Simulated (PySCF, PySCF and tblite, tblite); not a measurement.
# C₅H₈FN: a scan of pyramidal angle, part 2 of 4

PySCF and tblite. Atoms count from 0. Earlier steps stand in the parts before.

## 8. Shieldings, coordinate held at -36.8: PBE0/pcSseg-1 in acetone

Job settings and geometry (Å):

```
{"job": {"kind": "nmr", "xc": "PBE0", "basis": "pcSseg-1", "solvent": "acetone", "every": 1, "pop": false}, "charge": 0, "multiplicity": 1}
C     -1.672089    -0.724896     0.762572
C     -1.435653    -0.556883    -0.523500
F     -2.425244    -0.870275    -1.403503
C     -0.222806    -0.058007    -1.273349
N      0.922917     0.398226    -0.565503
C      1.688408    -0.127714     0.507186
C      1.108084     1.251892     0.552606
H     -0.943122    -0.502996     1.515537
H     -2.624679    -1.098442     1.095446
H     -0.557723     0.767462    -1.915240
H      0.107199    -0.867255    -1.937822
H      2.744005    -0.258849     0.303095
H      1.271000    -0.880749     1.170296
H      1.747910     2.108881     0.381609
H      0.292005     1.440903     1.244987
```

Standard output:

```text
coarse grid: 12544 points
cycle   1  E = -349.3265556151  dE =  1.048e+00  |g| = 5.154e-01  |ddm| = 3.433e+00
cycle   2  E = -349.2941499209  dE =  3.241e-02  |g| = 6.760e-01  |ddm| = 8.078e-01
cycle   3  E = -349.3782080681  dE = -8.406e-02  |g| = 7.424e-02  |ddm| = 4.634e-01
cycle   4  E = -349.3794138559  dE = -1.206e-03  |g| = 2.549e-02  |ddm| = 7.560e-02
cycle   5  E = -349.3795625780  dE = -1.487e-04  |g| = 6.620e-03  |ddm| = 2.289e-02
cycle   6  E = -349.3795687635  dE = -6.185e-06  |g| = 3.129e-03  |ddm| = 6.817e-03
final grid: 121616 points
cycle   7  E = -349.4268499881  dE = -4.846e-05  |g| = 7.264e-03  |ddm| = 2.925e-02
cycle   8  E = -349.4268451367  dE =  4.851e-06  |g| = 8.620e-03  |ddm| = 1.399e-02
cycle   9  E = -349.4268632893  dE = -1.815e-05  |g| = 1.192e-03  |ddm| = 7.715e-03
cycle  10  E = -349.4268635885  dE = -2.992e-07  |g| = 2.362e-04  |ddm| = 8.791e-04
cycle  11  E = -349.4268636002  dE = -1.173e-08  |g| = 7.882e-05  |ddm| = 2.409e-04
cycle  12  E = -349.4268636015  dE = -1.261e-09  |g| = 2.604e-05  |ddm| = 8.326e-05
cycle  13  E = -349.4268636016  dE = -1.290e-10  |g| = 6.436e-06  |ddm| = 2.418e-05
converged SCF energy = -349.4268636016

GIAO shielding tensors (ppm)
atom      isotropic    diamagn.    paramagn.     s11        s22        s33       span
  0 C       92.172     259.310    -167.138     -4.656    118.639    162.534    167.190
  1 C       13.118     257.467    -244.349    -96.298     66.264     69.387    165.684
  2 F      272.901     476.430    -203.530    183.290    306.331    329.081    145.791
  3 C      136.419     243.203    -106.784    112.122    133.450    163.685     51.563
  4 N      249.681     325.081     -75.400    154.647    280.153    314.243    159.596
  5 C      166.499     253.354     -86.855    127.146    166.331    206.019     78.873
  6 C      166.859     253.315     -86.456    128.009    166.483    206.085     78.076
  7 H       27.708      34.278      -6.570     25.089     26.444     31.592      6.502
  8 H       26.700      28.812      -2.111     24.483     24.753     30.865      6.382
  9 H       27.390      28.389      -0.999     22.166     27.327     32.677     10.511
 10 H       27.333      28.312      -0.979     22.253     27.177     32.569     10.315
 11 H       29.927      29.784       0.142     23.127     26.222     40.431     17.304
 12 H       29.452      32.268      -2.816     23.026     28.699     36.630     13.604
 13 H       29.933      29.788       0.145     23.155     26.208     40.435     17.280
 14 H       29.458      32.277      -2.820     23.106     28.691     36.576     13.471
```

Wall time 11 s (1 thread of AMD EPYC 9R45, shared host); peak memory 0.86 GiB.

In short: HOMO -6.51 eV, LUMO 0.50 eV; dipole 1.90 D.

## 9. Shieldings, coordinate held at 37.8: PBE0/pcSseg-1 in acetone

Job settings and geometry (Å):

```
{"job": {"kind": "nmr", "xc": "PBE0", "basis": "pcSseg-1", "solvent": "acetone", "every": 1, "pop": false}, "charge": 0, "multiplicity": 1}
C     -2.111071    -0.475445     0.593692
C     -1.586523    -0.482144    -0.614237
F     -2.391303    -0.578891    -1.702712
C     -0.142880    -0.387338    -1.008517
N      0.683544    -0.154214     0.124792
C      2.069814     0.094632     0.260218
C      1.036721     1.025502     0.823644
H     -1.475330    -0.408049     1.453951
H     -3.173270    -0.545173     0.743456
H     -0.060875     0.389668    -1.799231
H      0.164246    -1.338498    -1.460135
H      2.646716     0.447718    -0.593001
H      2.607209    -0.578508     0.915299
H      0.924494     1.995190     0.341721
H      0.831716     1.027938     1.886200
```

Standard output:

```text
coarse grid: 12544 points
cycle   1  E = -349.3302249505  dE =  1.059e+00  |g| = 5.123e-01  |ddm| = 3.434e+00
cycle   2  E = -349.2998665483  dE =  3.036e-02  |g| = 6.623e-01  |ddm| = 7.889e-01
cycle   3  E = -349.3818377937  dE = -8.197e-02  |g| = 7.415e-02  |ddm| = 4.474e-01
cycle   4  E = -349.3830322848  dE = -1.194e-03  |g| = 2.529e-02  |ddm| = 7.533e-02
cycle   5  E = -349.3831785373  dE = -1.463e-04  |g| = 6.893e-03  |ddm| = 2.355e-02
cycle   6  E = -349.3831860417  dE = -7.504e-06  |g| = 2.998e-03  |ddm| = 7.207e-03
final grid: 121616 points
cycle   7  E = -349.4308869952  dE = -3.854e-05  |g| = 7.965e-03  |ddm| = 2.518e-02
cycle   8  E = -349.4308775691  dE =  9.426e-06  |g| = 1.046e-02  |ddm| = 1.662e-02
cycle   9  E = -349.4309025519  dE = -2.498e-05  |g| = 1.223e-03  |ddm| = 9.254e-03
cycle  10  E = -349.4309028502  dE = -2.983e-07  |g| = 1.736e-04  |ddm| = 8.528e-04
cycle  11  E = -349.4309028558  dE = -5.597e-09  |g| = 7.335e-05  |ddm| = 1.655e-04
cycle  12  E = -349.4309028570  dE = -1.171e-09  |g| = 1.777e-05  |ddm| = 6.589e-05
cycle  13  E = -349.4309028570  dE = -6.514e-11  |g| = 6.952e-06  |ddm| = 1.724e-05
converged SCF energy = -349.4309028570

GIAO shielding tensors (ppm)
atom      isotropic    diamagn.    paramagn.     s11        s22        s33       span
  0 C       92.862     258.524    -165.662     -6.736    114.507    170.814    177.550
  1 C        8.501     255.643    -247.142    -99.188     60.995     63.695    162.883
  2 F      279.588     474.674    -195.086    179.549    300.232    358.984    179.435
  3 C      133.250     246.506    -113.257    109.641    127.331    162.777     53.135
  4 N      243.895     326.529     -82.634    145.147    273.543    312.996    167.850
  5 C      164.335     253.168     -88.833    120.093    167.517    205.396     85.303
  6 C      163.376     251.879     -88.504    116.480    167.867    205.780     89.300
  7 H       26.664      33.921      -7.257     23.676     25.169     31.148      7.471
  8 H       26.552      28.599      -2.047     23.851     25.021     30.784      6.934
  9 H       28.598      29.870      -1.272     23.766     27.733     34.294     10.527
 10 H       27.376      28.989      -1.614     22.281     26.897     32.949     10.667
 11 H       29.882      30.268      -0.386     24.383     27.199     38.064     13.681
 12 H       29.809      30.372      -0.562     22.954     26.546     39.928     16.975
 13 H       30.178      30.858      -0.679     25.249     27.172     38.114     12.865
 14 H       29.834      31.101      -1.267     23.520     26.510     39.473     15.953
```

It took 11 s on 1 thread of AMD EPYC 9R45, shared host; peak memory 0.85 GiB.

Key values: HOMO -6.46 eV, LUMO 0.57 eV; dipole 2.36 D.

## 10. Shieldings, coordinate held at -48: PBE0/pcSseg-1 in acetone

Job settings and geometry (Å):

```
{"job": {"kind": "nmr", "xc": "PBE0", "basis": "pcSseg-1", "solvent": "acetone", "every": 1, "pop": false}, "charge": 0, "multiplicity": 1}
C     -1.587829    -0.690543     0.835696
C     -1.339896    -0.519203    -0.448995
F     -2.346129    -0.843489    -1.311482
C     -0.171311    -0.038198    -1.273104
N      1.058668     0.461476    -0.713313
C      1.620269    -0.141802     0.471648
C      1.045883     1.217086     0.516251
H     -0.886890    -0.478167     1.617300
H     -2.550986    -1.066194     1.138027
H     -0.564692     0.757426    -1.921474
H      0.100963    -0.870298    -1.937754
H      2.696415    -0.255056     0.450910
H      1.099487    -0.961584     0.947695
H      1.714654     2.067832     0.528354
H      0.106439     1.385765     1.025406
```

Standard output:

```text
coarse grid: 12544 points
cycle   1  E = -349.3293234156  dE =  1.018e+00  |g| = 5.192e-01  |ddm| = 3.431e+00
cycle   2  E = -349.2959432779  dE =  3.338e-02  |g| = 6.836e-01  |ddm| = 7.891e-01
cycle   3  E = -349.3813704549  dE = -8.543e-02  |g| = 7.618e-02  |ddm| = 4.534e-01
cycle   4  E = -349.3826323932  dE = -1.262e-03  |g| = 2.659e-02  |ddm| = 7.565e-02
cycle   5  E = -349.3827939336  dE = -1.615e-04  |g| = 6.712e-03  |ddm| = 2.361e-02
cycle   6  E = -349.3828000903  dE = -6.157e-06  |g| = 3.249e-03  |ddm| = 6.837e-03
cycle   7  E = -349.3828023195  dE = -2.229e-06  |g| = 2.964e-04  |ddm| = 2.374e-03
final grid: 121616 points
cycle   8  E = -349.4304134775  dE = -4.764e-05  |g| = 8.418e-03  |ddm| = 2.825e-02
cycle   9  E = -349.4304087932  dE =  4.684e-06  |g| = 1.005e-02  |ddm| = 1.477e-02
cycle  10  E = -349.4304304719  dE = -2.168e-05  |g| = 1.388e-03  |ddm| = 8.025e-03
cycle  11  E = -349.4304307619  dE = -2.901e-07  |g| = 2.145e-04  |ddm| = 1.002e-03
cycle  12  E = -349.4304307690  dE = -7.099e-09  |g| = 6.056e-05  |ddm| = 1.772e-04
cycle  13  E = -349.4304307698  dE = -7.532e-10  |g| = 2.257e-05  |ddm| = 5.916e-05
converged SCF energy = -349.4304307698

GIAO shielding tensors (ppm)
atom      isotropic    diamagn.    paramagn.     s11        s22        s33       span
  0 C       90.161     259.211    -169.050     -5.244    116.706    159.019    164.264
  1 C       15.704     257.402    -241.698    -91.326     67.454     70.984    162.310
  2 F      269.517     477.020    -207.503    184.335    309.838    314.378    130.043
  3 C      133.336     242.548    -109.212    107.149    129.148    163.711     56.562
  4 N      249.295     323.515     -74.220    164.495    271.885    311.505    147.010
  5 C      164.168     254.536     -90.368    126.989    166.439    199.077     72.088
  6 C      164.407     254.435     -90.028    127.499    166.708    199.013     71.514
  7 H       27.233      33.608      -6.375     24.499     25.781     31.417      6.918
  8 H       26.560      28.642      -2.082     24.489     24.565     30.626      6.137
  9 H       27.617      28.281      -0.663     22.498     27.445     32.910     10.412
 10 H       27.562      28.203      -0.640     22.603     27.298     32.786     10.183
 11 H       30.106      30.052       0.054     23.721     26.061     40.535     16.814
 12 H       29.454      32.974      -3.520     22.902     29.205     36.256     13.354
 13 H       30.102      30.035       0.067     23.736     26.049     40.521     16.785
 14 H       29.414      32.939      -3.525     22.890     29.149     36.204     13.313
```

Wall time 11 s (1 thread of AMD EPYC 9R45, shared host); peak memory 0.84 GiB.

Key values: HOMO -7.00 eV, LUMO 0.41 eV; dipole 2.12 D.

## 11. Shieldings, coordinate held at -18.7: PBE0/pcSseg-1 in acetone

Job settings and geometry (Å):

```
{"job": {"kind": "nmr", "xc": "PBE0", "basis": "pcSseg-1", "solvent": "acetone", "every": 1, "pop": false}, "charge": 0, "multiplicity": 1}
C     -1.775034    -0.767078     0.702662
C     -1.518276    -0.589780    -0.577610
F     -2.474059    -0.884973    -1.496402
C     -0.257203    -0.075912    -1.240085
N      0.787236     0.334544    -0.389252
C      1.752659    -0.104676     0.530364
C      1.168606     1.279465     0.576717
H     -1.038644    -0.544181     1.449510
H     -2.727680    -1.139238     1.035234
H     -0.541196     0.772342    -1.877675
H      0.123953    -0.867296    -1.899607
H      2.762136    -0.247439     0.155271
H      1.480351    -0.801824     1.323197
H      1.760920     2.123357     0.234337
H      0.495877     1.524152     1.399029
```

Standard output:

```text
coarse grid: 12544 points
cycle   1  E = -349.3179743422  dE =  1.083e+00  |g| = 5.107e-01  |ddm| = 3.441e+00
cycle   2  E = -349.2846081994  dE =  3.337e-02  |g| = 6.739e-01  |ddm| = 8.182e-01
cycle   3  E = -349.3690255273  dE = -8.442e-02  |g| = 7.030e-02  |ddm| = 4.767e-01
cycle   4  E = -349.3701088554  dE = -1.083e-03  |g| = 2.528e-02  |ddm| = 7.540e-02
cycle   5  E = -349.3702546967  dE = -1.458e-04  |g| = 6.491e-03  |ddm| = 2.284e-02
cycle   6  E = -349.3702609645  dE = -6.268e-06  |g| = 2.912e-03  |ddm| = 6.641e-03
final grid: 121616 points
cycle   7  E = -349.4171427450  dE = -3.975e-05  |g| = 7.597e-03  |ddm| = 2.874e-02
cycle   8  E = -349.4171361212  dE =  6.624e-06  |g| = 9.407e-03  |ddm| = 1.618e-02
cycle   9  E = -349.4171571693  dE = -2.105e-05  |g| = 1.239e-03  |ddm| = 9.001e-03
cycle  10  E = -349.4171574804  dE = -3.111e-07  |g| = 1.833e-04  |ddm| = 8.716e-04
cycle  11  E = -349.4171574868  dE = -6.388e-09  |g| = 7.347e-05  |ddm| = 2.131e-04
cycle  12  E = -349.4171574879  dE = -1.149e-09  |g| = 2.096e-05  |ddm| = 7.645e-05
cycle  13  E = -349.4171574880  dE = -8.959e-11  |g| = 6.519e-06  |ddm| = 2.146e-05
converged SCF energy = -349.4171574880

GIAO shielding tensors (ppm)
atom      isotropic    diamagn.    paramagn.     s11        s22        s33       span
  0 C       93.537     258.895    -165.358     -5.284    119.139    166.756    172.040
  1 C        9.094     257.498    -248.404   -102.800     64.318     65.764    168.563
  2 F      278.841     475.470    -196.629    183.378    300.281    352.864    169.487
  3 C      137.197     243.705    -106.508    110.975    137.155    163.462     52.487
  4 N      254.528     328.747     -74.218    159.358    248.532    355.695    196.336
  5 C      165.449     251.883     -86.434    124.515    164.012    207.820     83.306
  6 C      165.826     251.886     -86.060    125.430    164.043    208.005     82.574
  7 H       27.767      34.453      -6.686     25.381     26.289     31.631      6.250
  8 H       26.751      28.855      -2.104     24.310     24.957     30.986      6.675
  9 H       27.227      28.502      -1.274     21.785     27.257     32.641     10.856
 10 H       27.156      28.409      -1.253     21.857     27.101     32.510     10.654
 11 H       29.633      29.498       0.135     22.870     26.341     39.689     16.819
 12 H       29.378      31.513      -2.135     22.874     27.954     37.307     14.433
 13 H       29.649      29.515       0.134     22.910     26.330     39.708     16.797
 14 H       29.400      31.557      -2.157     22.953     27.976     37.270     14.317
```

Wall time 11 s (1 thread of AMD EPYC 9R45, shared host); peak memory 0.85 GiB.

In short: HOMO -6.10 eV, LUMO 0.59 eV; dipole 1.90 D.

## 12. Shieldings, coordinate held at 18.7: PBE0/pcSseg-1 in acetone

Job settings and geometry (Å):

```
{"job": {"kind": "nmr", "xc": "PBE0", "basis": "pcSseg-1", "solvent": "acetone", "every": 1, "pop": false}, "charge": 0, "multiplicity": 1}
C     -2.012860    -0.656723     0.638508
C     -1.598164    -0.573912    -0.608351
F     -2.452863    -0.838135    -1.628835
C     -0.230723    -0.194410    -1.118451
N      0.658964     0.147573    -0.080137
C      1.958677    -0.028129     0.415911
C      1.150326     1.207337     0.696887
H     -1.333362    -0.449208     1.441357
H     -3.023165    -0.933248     0.879024
H     -0.368780     0.621820    -1.855041
H      0.182291    -1.049942    -1.668390
H      2.812227     0.065279    -0.256827
H      2.101834    -0.769104     1.198138
H      1.456120     2.134447     0.210451
H      0.719157     1.355135     1.683366
```

Standard output:

```text
coarse grid: 12544 points
cycle   1  E = -349.3175199142  dE =  1.091e+00  |g| = 5.097e-01  |ddm| = 3.443e+00
cycle   2  E = -349.2846007849  dE =  3.292e-02  |g| = 6.690e-01  |ddm| = 8.083e-01
cycle   3  E = -349.3687357524  dE = -8.413e-02  |g| = 7.013e-02  |ddm| = 4.694e-01
cycle   4  E = -349.3698105966  dE = -1.075e-03  |g| = 2.513e-02  |ddm| = 7.448e-02
cycle   5  E = -349.3699549939  dE = -1.444e-04  |g| = 6.546e-03  |ddm| = 2.306e-02
cycle   6  E = -349.3699617770  dE = -6.783e-06  |g| = 2.767e-03  |ddm| = 6.840e-03
final grid: 121616 points
cycle   7  E = -349.4168232281  dE = -3.405e-05  |g| = 8.076e-03  |ddm| = 2.441e-02
cycle   8  E = -349.4168135505  dE =  9.678e-06  |g| = 1.059e-02  |ddm| = 1.792e-02
cycle   9  E = -349.4168392343  dE = -2.568e-05  |g| = 1.259e-03  |ddm| = 1.008e-02
cycle  10  E = -349.4168395504  dE = -3.161e-07  |g| = 1.492e-04  |ddm| = 8.660e-04
cycle  11  E = -349.4168395543  dE = -3.852e-09  |g| = 7.161e-05  |ddm| = 1.569e-04
cycle  12  E = -349.4168395554  dE = -1.132e-09  |g| = 1.601e-05  |ddm| = 6.619e-05
cycle  13  E = -349.4168395555  dE = -4.979e-11  |g| = 6.788e-06  |ddm| = 1.620e-05
converged SCF energy = -349.4168395555

GIAO shielding tensors (ppm)
atom      isotropic    diamagn.    paramagn.     s11        s22        s33       span
  0 C       93.936     258.376    -164.440     -6.479    116.134    172.154    178.633
  1 C        6.427     256.943    -250.516   -104.331     60.709     62.903    167.234
  2 F      283.242     474.443    -191.201    181.328    298.552    369.846    188.519
  3 C      136.563     244.328    -107.765    110.201    135.293    164.195     53.993
  4 N      251.957     330.691     -78.733    149.824    253.799    352.249    202.426
  5 C      164.133     251.333     -87.200    121.088    163.656    207.653     86.565
  6 C      163.828     250.801     -86.973    120.800    164.002    206.683     85.883
  7 H       26.969      34.091      -7.122     24.354     25.276     31.277      6.924
  8 H       26.645      28.674      -2.029     23.941     25.130     30.862      6.921
  9 H       27.668      28.786      -1.118     22.195     27.309     33.501     11.306
 10 H       27.347      28.773      -1.426     22.005     27.442     32.593     10.587
 11 H       29.533      29.542      -0.009     23.538     26.670     38.391     14.853
 12 H       29.503      30.738      -1.235     22.547     27.022     38.938     16.391
 13 H       29.661      29.691      -0.030     23.812     26.698     38.472     14.660
 14 H       29.491      31.035      -1.544     22.676     27.213     38.584     15.908
```

Wall time 11 s (1 thread of AMD EPYC 9R45, shared host); peak memory 0.85 GiB.

Key values: HOMO -6.06 eV, LUMO 0.64 eV; dipole 2.30 D.

(Continued in part 3 of 4.)
